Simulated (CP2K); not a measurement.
**CHClGeNO (SMILES O=C=[N][GeH][Cl]): UB3LYP/6-31G(d) (spherical functions)**

Aim: the vertical ionisation energy of CHClGeNO at UB3LYP/6-31G* (spherical functions), from 2 runs. 

Program for the calculation: CP2K 2026.2.

7 further runs of the same task are left out: 2 that didn't finish, 5 set aside as unsound or not needed. Runs told in other sessions of the task aren't counted.

### Step 1. The system as given

CHClGeNO has 6 atoms, charge 0, and is taken as a doublet. As SMILES, `O=C=[N][GeH][Cl]`. Geometry: relaxed at PBE0-D4/def2-TZVP. This is one conformer, not always the lowest.

Bond lengths: O1–C2 1.162 Å, C2–N3 1.206 Å, N3–Ge4 1.830 Å, Ge4–Cl5 2.157 Å, Ge4–H6 1.549 Å. Angles: O1–C2–N3 176.3°, C2–N3–Ge4 138.6°, N3–Ge4–Cl5 107.6°, N3–Ge4–H6 105.4°, Cl5–Ge4–H6 108.2°.

### Step 2. The energy at UB3LYP/6-31G(d) (spherical functions)

The input, qs.inp:

```
&GLOBAL
  PROJECT_NAME qs
  RUN_TYPE ENERGY
  PRINT_LEVEL MEDIUM
&END GLOBAL

&FORCE_EVAL
  METHOD QS
  &DFT
    BASIS_SET_FILE_NAME ./6_31gs.basis
    POTENTIAL_FILE_NAME POTENTIAL
    MULTIPLICITY 2
    SPIN_POLARIZED T
    &QS
      METHOD GAPW
      EPS_DEFAULT 1.0E-10
    &END QS
    ! plane-wave cutoff in Ry
    &MGRID
      CUTOFF 280
      REL_CUTOFF 50
      NGRIDS 4
    &END MGRID
    ! isolated system
    &POISSON
      PERIODIC NONE
      POISSON_SOLVER MULTIPOLE
    &END POISSON
    ! self-consistent field
    &SCF
      SCF_GUESS ATOMIC
      EPS_SCF 1.0E-07
      MAX_SCF 60
      ADDED_MOS 3
      &DIAGONALIZATION
        ALGORITHM STANDARD
      &END DIAGONALIZATION
      &MIXING
        METHOD DIRECT_P_MIXING
        ALPHA 0.4
      &END MIXING
    &END SCF
    &XC
      &XC_FUNCTIONAL
        &HYB_GGA_XC_B3LYP
        &END HYB_GGA_XC_B3LYP
      &END XC_FUNCTIONAL
      &HF
        FRACTION 0.2
        &SCREENING
          EPS_SCHWARZ 1.0E-10
        &END SCREENING
        &MEMORY
          MAX_MEMORY 1050
        &END MEMORY
      &END HF
    &END XC
    ! extra output
    &PRINT
      &MOMENTS
        PERIODIC F
        REFERENCE COM
        MAX_MOMENT 1
      &END MOMENTS
      &MO ON
        ENERGIES T
        OCCUPATION_NUMBERS T
        NDIGITS 6
        &EACH
          QS_SCF 0
        &END EACH
        ADD_LAST NUMERIC
      &END MO
      &LOWDIN ON
      &END LOWDIN
      &HIRSHFELD OFF
      &END HIRSHFELD
      &MO_MOLDEN ON
        NDIGITS 8
      &END MO_MOLDEN
    &END PRINT
  &END DFT
  &SUBSYS
    &CELL
      ABC 9.9 9.7 11.2
      PERIODIC NONE
    &END CELL
    &COORD
      UNIT bohr
      O      0.0455424    -3.0558761    -4.2426241
      C     -0.4590145    -1.9275206    -2.4277312
      N     -1.0869705    -0.8585026    -0.5158952
      Ge    -0.2896950     2.0169047     1.2304007
      Cl     3.6791078     1.8447506     2.1406818
      H     -1.8097907     1.8593015     3.7278627
    &END COORD
    &TOPOLOGY
      &CENTER_COORDINATES
      &END CENTER_COORDINATES
    &END TOPOLOGY
    &KIND O
      BASIS_SET 6-31Gs
      POTENTIAL ALL
      LEBEDEV_GRID 194
      RADIAL_GRID 100
    &END KIND
    &KIND C
      BASIS_SET 6-31Gs
      POTENTIAL ALL
      LEBEDEV_GRID 194
      RADIAL_GRID 100
    &END KIND
    &KIND N
      BASIS_SET 6-31Gs
      POTENTIAL ALL
      LEBEDEV_GRID 194
      RADIAL_GRID 100
    &END KIND
    &KIND Ge
      BASIS_SET 6-31Gs
      POTENTIAL ALL
      LEBEDEV_GRID 194
      RADIAL_GRID 100
    &END KIND
    &KIND Cl
      BASIS_SET 6-31Gs
      POTENTIAL ALL
      LEBEDEV_GRID 194
      RADIAL_GRID 100
    &END KIND
    &KIND H
      BASIS_SET 6-31Gs
      POTENTIAL ALL
      LEBEDEV_GRID 194
      RADIAL_GRID 100
    &END KIND
  &END SUBSYS
&END FORCE_EVAL
```

Command:

```sh
$ OMP_NUM_THREADS=1 cp2k.psmp -i qs.inp > qs.out 2>&1
```

Log:

```text
CP2K| version string:                                       CP2K version 2026.2
[...]
 GLOBAL| Method name                                                        CP2K
[...]
 GLOBAL| Run type                                                         ENERGY
[...]
 DFT| Spin unrestricted (spin-polarized) Kohn-Sham calculation               UKS
 DFT| Multiplicity                                                             2
[...]
 DFT| Charge                                                                   0
[...]
 FUNCTIONAL| HYB_GGA_XC_B3LYP:
[...]
 QS| Method:                                                                GAPW
[...]
 QS| Density cutoff [a.u.]:                                                140.0
[...]
 QS| Relative density cutoff [a.u.]:                                        25.0
[...]
                             - Atoms:                                          6
[...]
                             - Spherical basis functions:                     94
[...]
 Number of electrons:                                                         36
[...]
     1 P_Mix/Diag. 0.40E+00   11.8     0.34601929     -2706.5803928214 -2.71E+03
[...]
    22 DIIS/Diag.  0.14E-06    2.5     0.00000009     -2705.6626691341 -1.05E-11
  *** SCF run converged in    22 steps ***
[...]
  Overlap energy of the core charge distribution:               0.00002067328013
  Self energy of the core charge distribution:               -885.01065279096315
  Core Hamiltonian energy:                                  -1989.93354615463795
  Hartree energy:                                             218.50549211979234
  Exchange-correlation energy:                                -21.00609171951530
  Hartree-Fock Exchange energy:                               -25.06147025651267
[...]
  Ideal and single determinant S**2 :                    0.750000       0.752273
[...]
                     Mulliken Population Analysis
 #  Atom  Element  Kind  Atomic population (alpha,beta) Net charge  Spin moment
       1     O        1         4.178814     4.134754    -0.313568     0.044060
       2     C        2         2.737094     2.717767     0.545140     0.019327
       3     N        3         3.721229     3.668171    -0.389399     0.053058
       4     Ge       4        16.194031    15.555492     0.250477     0.638538
       5     Cl       5         8.631370     8.528897    -0.160267     0.102473
       6     H        6         0.537463     0.394920     0.067617     0.142543
 # Total charge and spin       36.000000    35.000000     0.000000     1.000000
[...]
  Dipole moment [Debye]
    X= -0.1495900E+01 Y=  0.1369643E+01 Z=  0.7890880E+00  Total=      2.1763038
 ENERGY| Total FORCE_EVAL ( QS ) energy [hartree]          -2705.662669134137104
[...]
```

It took 64 s on 1 thread of Arm Neoverse V2, shared host; peak memory 0.78 GiB.

### Step 3. The singlet cation at the same level

The input, molecule.inp:

```
&FORCE_EVAL
  METHOD QS
  &DFT
    BASIS_SET_FILE_NAME ./6_31gs.basis
    POTENTIAL_FILE_NAME POTENTIAL
    CHARGE 1
    &QS
      METHOD GAPW
      EPS_DEFAULT 1.0E-10
    &END QS
    ! real-space grids
    &MGRID
      CUTOFF 280
      REL_CUTOFF 50
      NGRIDS 4
    &END MGRID
    ! no periodic images
    &POISSON
      PERIODIC NONE
      POISSON_SOLVER MULTIPOLE
    &END POISSON
    &SCF
      SCF_GUESS ATOMIC
      EPS_SCF 1.0E-07
      MAX_SCF 150
      ADDED_MOS 10
      &DIAGONALIZATION
        ALGORITHM STANDARD
      &END DIAGONALIZATION
      &MIXING
        METHOD DIRECT_P_MIXING
        ALPHA 0.4
      &END MIXING
    &END SCF
    &XC
      &XC_FUNCTIONAL
        &HYB_GGA_XC_B3LYP
        &END HYB_GGA_XC_B3LYP
      &END XC_FUNCTIONAL
      &HF
        FRACTION 0.2
        &SCREENING
          EPS_SCHWARZ 1.0E-10
        &END SCREENING
        &MEMORY
          MAX_MEMORY 1050
        &END MEMORY
      &END HF
    &END XC
    &PRINT
      &MOMENTS
        PERIODIC F
        REFERENCE COM
        MAX_MOMENT 1
      &END MOMENTS
      &MO ON
        ENERGIES T
        OCCUPATION_NUMBERS T
        NDIGITS 6
        &EACH
          QS_SCF 0
        &END EACH
        ADD_LAST NUMERIC
      &END MO
      &LOWDIN ON
      &END LOWDIN
      &HIRSHFELD OFF
      &END HIRSHFELD
    &END PRINT
  &END DFT
  ! atoms, cell and kinds
  &SUBSYS
    ! box in angstrom
    &CELL
      ABC 9.9 9.7 11.2
      PERIODIC NONE
    &END CELL
    &COORD
      O      0.024100    -1.617100    -2.245100
      C     -0.242900    -1.020000    -1.284700
      N     -0.575200    -0.454300    -0.273000
      Ge    -0.153300     1.067300     0.651100
      Cl     1.946900     0.976200     1.132800
      H     -0.957700     0.983900     1.972700
    &END COORD
    &TOPOLOGY
      &CENTER_COORDINATES
      &END CENTER_COORDINATES
    &END TOPOLOGY
    &KIND O
      BASIS_SET 6-31Gs
      POTENTIAL ALL
      LEBEDEV_GRID 194
      RADIAL_GRID 100
    &END KIND
    &KIND C
      BASIS_SET 6-31Gs
      POTENTIAL ALL
      LEBEDEV_GRID 194
      RADIAL_GRID 100
    &END KIND
    &KIND N
      BASIS_SET 6-31Gs
      POTENTIAL ALL
      LEBEDEV_GRID 194
      RADIAL_GRID 100
    &END KIND
    &KIND Ge
      BASIS_SET 6-31Gs
      POTENTIAL ALL
      LEBEDEV_GRID 194
      RADIAL_GRID 100
    &END KIND
    &KIND Cl
      BASIS_SET 6-31Gs
      POTENTIAL ALL
      LEBEDEV_GRID 194
      RADIAL_GRID 100
    &END KIND
    &KIND H
      BASIS_SET 6-31Gs
      POTENTIAL ALL
      LEBEDEV_GRID 194
      RADIAL_GRID 100
    &END KIND
  &END SUBSYS
&END FORCE_EVAL

&GLOBAL
  PROJECT molecule
  RUN_TYPE ENERGY
  PRINT_LEVEL MEDIUM
&END GLOBAL
```

Command:

```sh
$ OMP_NUM_THREADS=1 cp2k.psmp -i molecule.inp -o molecule.out
```

Log:

```text
CP2K| version string:                                       CP2K version 2026.2
[...]
 GLOBAL| Method name                                                        CP2K
[...]
 GLOBAL| Run type                                                         ENERGY
[...]
 DFT| Spin restricted Kohn-Sham (RKS) calculation                            RKS
 DFT| Multiplicity                                                             1
[...]
 DFT| Charge                                                                   1
[...]
 FUNCTIONAL| HYB_GGA_XC_B3LYP:
[...]
 QS| Method:                                                                GAPW
[...]
 QS| Density cutoff [a.u.]:                                                140.0
[...]
 QS| Relative density cutoff [a.u.]:                                        25.0
[...]
                             - Atoms:                                          6
[...]
                             - Spherical basis functions:                     94
[...]
 Number of electrons:                                                         70
[...]
     1 P_Mix/Diag. 0.40E+00   10.7     0.63421301     -2683.9141561038 -2.68E+03
[...]
    21 DIIS/Diag.  0.82E-07    1.4     0.00000003     -2705.3331133659  0.00E+00
  *** SCF run converged in    21 steps ***
[...]
  Overlap energy of the core charge distribution:               0.00002067327769
  Self energy of the core charge distribution:               -885.01065279096315
  Core Hamiltonian energy:                                  -1990.39961438950786
  Hartree energy:                                             218.97142894929050
  Exchange-correlation energy:                                -20.70915495134345
  Hartree-Fock Exchange energy:                               -24.98379073986807
[...]
                     Mulliken Population Analysis
 #  Atom  Element  Kind  Atomic population                           Net charge
       1     O        1          8.184699                             -0.184699
       2     C        2          5.349540                              0.650460
       3     N        3          7.325203                             -0.325203
       4     Ge       4         31.458598                              0.541402
       5     Cl       5         16.904100                              0.095900
       6     H        6          0.777860                              0.222140
 # Total charge                             70.000000                  1.000000
[...]
  Dipole moment [Debye]
    X= -0.2066449E+01 Y=  0.2058633E+01 Z=  0.8329986E+00  Total=      3.0334912
 ENERGY| Total FORCE_EVAL ( QS ) energy [hartree]          -2705.333113365883491
[...]
```

Run time: 39 s. Hardware: 1 thread of Arm Neoverse V2, shared host; peak memory 0.65 GiB.

### Step 4. What came out

Level: UB3LYP/6-31G* (spherical functions).

| quantity | value |
| --- | --- |
| doublet CHClGeNO: total energy | -2705.66267 Eh |
| doublet CHClGeNO: dipole moment | 2.18 D |
| doublet CHClGeNO: HOMO energy (highest over α and β) | -6.62 eV |
| doublet CHClGeNO: LUMO energy (lowest over α and β) | -4.14 eV |
| doublet CHClGeNO: ⟨S²⟩ | 0.752 |
| singlet cation: total energy | -2705.33311 Eh |
| singlet cation: HOMO energy | -14.31 eV |
| singlet cation: LUMO energy | -11.26 eV |
| singlet cation: HOMO–LUMO gap | 3.05 eV |
| vertical ionisation energy (to the singlet cation) | 8.968 eV |

In words: Removing an electron at fixed nuclei costs 8.97 eV (207 kcal/mol).
